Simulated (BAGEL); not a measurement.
# Si2H3OF2 (SMILES F[Si](F)O[SiH3]): ROHF/6-31G(d) (density fitting with qzvpp-jkfit, spherical functions)

Aim: the vertical doublet–quartet gap of Si2H3OF2 at ROHF/6-31G* (density fitting with qzvpp-jkfit, spherical functions), from 2 runs. 

The results are computed with BAGEL 1.2.2.

8 further runs of the same task are left out: 7 that didn't finish, 1 set aside as unsound or not needed. Runs told in other sessions of the task aren't counted.

## (1) The structure to begin with

The species is Si2H3OF2 (8 atoms), meant as a doublet with charge 0. SMILES: `F[Si](F)O[SiH3]`. The shape is that of a PBE0-D4/def2-TZVP optimisation. This is one conformer, not always the lowest.

Bond lengths: F1–Si2 1.590 Å, Si2–F3 1.587 Å, Si2–O4 1.607 Å, O4–Si5 1.646 Å, Si5–H6 1.484 Å, Si5–H7 1.481 Å, Si5–H8 1.482 Å. Angles: F1–Si2–F3 106.7°, F1–Si2–O4 109.7°, F3–Si2–O4 108.2°, Si2–O4–Si5 152.1°, O4–Si5–H6 109.4°, O4–Si5–H7 107.8°, O4–Si5–H8 109.3°, H6–Si5–H7 110.1°, H6–Si5–H8 109.9°, H7–Si5–H8 110.3°.

## (2) The energy at ROHF/6-31G(d) (density fitting with qzvpp-jkfit, spherical functions)

input.json reads:

```json
{ "bagel" : [

{
  "title" : "molecule",
  "basis" : "6-31gs.json",
  "df_basis" : "qzvpp-jkfit",
  "angstrom" : true,
  "geometry" : [
    { "atom" : "F", "xyz" : [       0.224200,      -2.121800,       1.524700 ] },
    { "atom" : "Si", "xyz" : [      -0.441900,      -1.746500,       0.130600 ] },
    { "atom" : "F", "xyz" : [       0.109000,      -2.787900,      -0.932500 ] },
    { "atom" : "O", "xyz" : [       0.028200,      -0.276100,      -0.316200 ] },
    { "atom" : "Si", "xyz" : [       0.039600,       1.361700,      -0.147900 ] },
    { "atom" : "H", "xyz" : [      -1.326000,       1.832700,       0.191200 ] },
    { "atom" : "H", "xyz" : [       0.474900,       1.945300,      -1.437300 ] },
    { "atom" : "H", "xyz" : [       0.984100,       1.735600,       0.931700 ] }
  ]
},

{
  "title" : "rohf",
  "charge" : 0,
  "nopen" : 1
},

{
  "title" : "print",
  "file" : "orbitals.molden",
  "orbitals" : true
}

]}
```

The basis set 6-31G* is read from a file made from the Basis Set Exchange's data (not shown).

On the command line:

```
$ BAGEL_NUM_THREADS=1 BAGEL input.json > input.out
```

Standard output:

```text
* using 1 threads per process

  ===============================================================
  ===============================================================

  *** Geometry ***

  { "atom" : "F", "xyz" : [      0.423677,     -4.009621,      2.881265 ] },
  { "atom" : "Si", "xyz" : [     -0.835070,     -3.300407,      0.246798 ] },
  { "atom" : "F", "xyz" : [      0.205980,     -5.268367,     -1.762170 ] },
  { "atom" : "O", "xyz" : [      0.053290,     -0.521753,     -0.597531 ] },
  { "atom" : "Si", "xyz" : [      0.074833,      2.573240,     -0.279490 ] },
  { "atom" : "H", "xyz" : [     -2.505777,      3.463301,      0.361316 ] },
  { "atom" : "H", "xyz" : [      0.897431,      3.676084,     -2.716103 ] },
  { "atom" : "H", "xyz" : [      1.859679,      3.279809,      1.760658 ] },

  Number of auxiliary basis functions:      541

  Since a DF basis is specified, we compute 2- and 3-index integrals:
    o Being stored without compression. Storage requirement is 0.031 GB

  Number of basis functions:       84
  Number of electrons      :       57

    * METHOD: MOLECULE                             0.23

  *** Open-shell HF ***

  === Nuclear Repulsion ===
   301.3145912380

      * DIIS with orbital gradients will be used.

  === ROHF iteration (6-31gs.json) ===
      0       -853.14989881          0.04728186           0.14
      1       -853.36122729          0.03169294           0.13
      2       -853.43845653          0.01964495           0.13
      3       -853.48784486          0.00099972           0.13
      4       -853.48830576          0.00051872           0.13
      5       -853.48843623          0.00010885           0.13
      6       -853.48845866          0.00003305           0.13
      7       -853.48846683          0.00000783           0.13
      8       -853.48846955          0.00000203           0.13
      9       -853.48846994          0.00000072           0.13
     10       -853.48846997          0.00000031           0.13
     11       -853.48846998          0.00000010           0.13
     12       -853.48846998          0.00000004           0.13
     13       -853.48846999          0.00000001           0.13
     14       -853.48846999          0.00000001           0.13
    * SCF iteration converged.

    * S^2 (ROHF) is 0.7500

    * Permanent dipole moment:
           (    0.564035,    -0.749665,    -0.011368) a.u.

    * METHOD: ROHF                                 2.13

    * METHOD: PRINT                                0.01

  ===============================================================
```

Wall time 2.6 s (1 thread of AMD EPYC 9R45 (Zen 5), shared host); peak memory 0.14 GiB.

## (3) The quartet

input.json reads:

```json
{ "bagel": [

{
  "title": "molecule",
  "basis": "6-31gs.json",
  "df_basis": "qzvpp-jkfit",
  "angstrom": true,
  "geometry": [
    { "atom": "F", "xyz": [    0.224200,   -2.121800,    1.524700 ] },
    { "atom": "Si", "xyz": [   -0.441900,   -1.746500,    0.130600 ] },
    { "atom": "F", "xyz": [    0.109000,   -2.787900,   -0.932500 ] },
    { "atom": "O", "xyz": [    0.028200,   -0.276100,   -0.316200 ] },
    { "atom": "Si", "xyz": [    0.039600,    1.361700,   -0.147900 ] },
    { "atom": "H", "xyz": [   -1.326000,    1.832700,    0.191200 ] },
    { "atom": "H", "xyz": [    0.474900,    1.945300,   -1.437300 ] },
    { "atom": "H", "xyz": [    0.984100,    1.735600,    0.931700 ] }
  ]
},
{ "title": "rohf", "nopen": 3 },
{ "title": "print", "file": "orbitals.molden", "orbitals": true }

]}
```

The basis set 6-31G* is read from a file made from the Basis Set Exchange's data (not shown).

On the command line:

```
$ BAGEL_NUM_THREADS=1 BAGEL input.json > input.out
```

Standard output:

```text
* using 1 threads per process

  ===============================================================
  ===============================================================

  *** Geometry ***

  { "atom" : "F", "xyz" : [      0.423677,     -4.009621,      2.881265 ] },
  { "atom" : "Si", "xyz" : [     -0.835070,     -3.300407,      0.246798 ] },
  { "atom" : "F", "xyz" : [      0.205980,     -5.268367,     -1.762170 ] },
  { "atom" : "O", "xyz" : [      0.053290,     -0.521753,     -0.597531 ] },
  { "atom" : "Si", "xyz" : [      0.074833,      2.573240,     -0.279490 ] },
  { "atom" : "H", "xyz" : [     -2.505777,      3.463301,      0.361316 ] },
  { "atom" : "H", "xyz" : [      0.897431,      3.676084,     -2.716103 ] },
  { "atom" : "H", "xyz" : [      1.859679,      3.279809,      1.760658 ] },

  Number of auxiliary basis functions:      541

  Since a DF basis is specified, we compute 2- and 3-index integrals:
    o Being stored without compression. Storage requirement is 0.031 GB

  Number of basis functions:       84
  Number of electrons      :       57

    * METHOD: MOLECULE                             0.23

  *** Open-shell HF ***

  === Nuclear Repulsion ===
   301.3145912380

      * DIIS with orbital gradients will be used.

  === ROHF iteration (6-31gs.json) ===
      0       -852.77794957          0.04765284           0.13
      1       -852.97339558          0.03685378           0.13
      2       -853.05971118          0.02623974           0.13
      3       -853.15596594          0.00233332           0.13
      4       -853.15795463          0.00136992           0.13
      5       -853.15997974          0.00108621           0.13
      6       -853.16146978          0.00101504           0.13
      7       -853.16396417          0.00070229           0.13
      8       -853.16522704          0.00040826           0.13
      9       -853.16567285          0.00029848           0.14
     10       -853.16571302          0.00013659           0.13
     11       -853.16582068          0.00006854           0.13
     12       -853.16581809          0.00003035           0.13
     13       -853.16582037          0.00001512           0.13
     14       -853.16582062          0.00000903           0.13
     15       -853.16582084          0.00000447           0.14
     16       -853.16582059          0.00000294           0.14
     17       -853.16582058          0.00000208           0.13
     18       -853.16582063          0.00000095           0.13
     19       -853.16582045          0.00000060           0.13
     20       -853.16582042          0.00000034           0.13
     21       -853.16582040          0.00000020           0.12
     22       -853.16582040          0.00000012           0.13
     23       -853.16582039          0.00000008           0.14
     24       -853.16582039          0.00000005           0.13
     25       -853.16582039          0.00000003           0.13
     26       -853.16582039          0.00000002           0.13
     27       -853.16582039          0.00000001           0.13
     28       -853.16582039          0.00000001           0.12
    * SCF iteration converged.

    * S^2 (ROHF) is 3.7500

    * Permanent dipole moment:
           (    0.003983,    -0.252098,    -0.619679) a.u.

    * METHOD: ROHF                                 3.96

    * METHOD: PRINT                                0.01

  ===============================================================
```

Wall time 4.5 s (1 thread of AMD EPYC 9R45 (Zen 5), shared host); peak memory 0.14 GiB.

## (4) Outcome

Level: ROHF/6-31G* (density fitting with qzvpp-jkfit, spherical functions).

| quantity | value |
| --- | --- |
| doublet: total energy | -853.48847 Eh |
| doublet: dipole moment | 2.38 D |
| doublet: ⟨S²⟩ | 0.750 |
| quartet: total energy | -853.16582 Eh |
| quartet: dipole moment | 1.70 D |
| quartet: ⟨S²⟩ | 3.750 |
| vertical energy of the quartet above the doublet | 8.780 eV |

**Reading.** At this shape the quartet lies 8.78 eV (847 kJ/mol) above the doublet.
